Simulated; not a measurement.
# ZrN: the cost of one run

Program: an electronic-structure code. Level of theory: DFT LDA, scalar-relativistic, plane waves, PAW. These are calculated values, not measurements.

25 further runs of the same task are left out: 1 that didn't finish, 24 set aside as unsound or not needed.

## Step 1: The structure to begin with

It takes space group P6_3/mmc (No. 194, hexagonal). Conventional cell: a = 3.143 Å, b = 3.143 Å, c = 5.408 Å, α = 90.00°, β = 90.00°, γ = 120.00°. Zr (site symmetry -6m2) has 6 N at 2.26 Å as nearest neighbours. Around N (site symmetry -3m) lie 6 Zr at 2.26 Å.

Structure file:

```cif
data_structure
_symmetry_space_group_name_H-M 'P 1'
_symmetry_Int_Tables_number 1
_cell_length_a 3.1432
_cell_length_b 3.1432
_cell_length_c 5.4081
_cell_angle_alpha 90.000
_cell_angle_beta 90.000
_cell_angle_gamma 120.000
_cell_volume 46.27
loop_
_atom_site_label
_atom_site_type_symbol
_atom_site_fract_x
_atom_site_fract_y
_atom_site_fract_z
_atom_site_occupancy
Zr1 Zr 0.66667 0.33333 0.75000 1
Zr2 Zr 0.33333 0.66667 0.25000 1
N1 N 0.00000 0.00000 0.00000 1
N2 N 0.00000 0.00000 0.50000 1
```

It goes back to an entry of the Materials Project, which need not be the stable form.

It is the result of an earlier relaxation at this level (volume 11.57 Å³/atom; gap on the mesh: none (metal)).

## Step 2: The scan

The energy is mapped over volume and a fixed ferromagnetic moment.

The axes are (1) volume per atom: 7 values from 10.18 to 12.96 Å³; (2) total spin moment of the cell, held fixed: 9 values from 0.00 to 2.00 μB.

Nothing else is relaxed (shape and fractional coordinates fixed). Points are written as (first, second).

## Step 3: Grid point (10.18 Å³, 1.25 μB)

File input.yaml:

```yaml
crystal:
  lattice:
    - [3.0120856115, 0.0, 0.0]
    - [-1.5060428058, 2.6085426579, 0.0]
    - [0.0, 0.0, 5.1825382322]
  atoms:
    - { symbol: Zr, position: [0.6666666667, 0.3333333333, 0.75], spin: 0.625 }
    - { symbol: Zr, position: [0.3333333333, 0.6666666667, 0.25], spin: 0.625 }
    - { symbol: "N", position: [0.0, 0.0, 0.0] }
    - { symbol: "N", position: [0.0, 0.0, 0.5] }
basis:
  ecutwfc: 520.0
kpoints:
  mp_grid: { grid: [18, 18, 8] }
hamiltonian:
  xc: lda
  pseudopotentials: { kind: paw, paw: { folder: soft_1 } }
scf:
  occupations: { method: gaussian, width: 0.15 }
  lower_state_search: "off"
output:
  forces: true
  stress: true
  eigenvalues: true
  populations: true
magnetization:
  spin_polarized: true
  initial_magnetization: 1.25
  spin_locking: { lock_magnetization: hard }
```

On the command line:

```console
> dft run input.yaml --threads 4 --pin off --max-ram 8192MiB --backend cpu --events-out ev --progress --plain --runs-dir out
```

What time and memory should one allow on 4 threads of Arm Neoverse N1, shared host?

About 15 s, with a peak of 0.57 GiB.
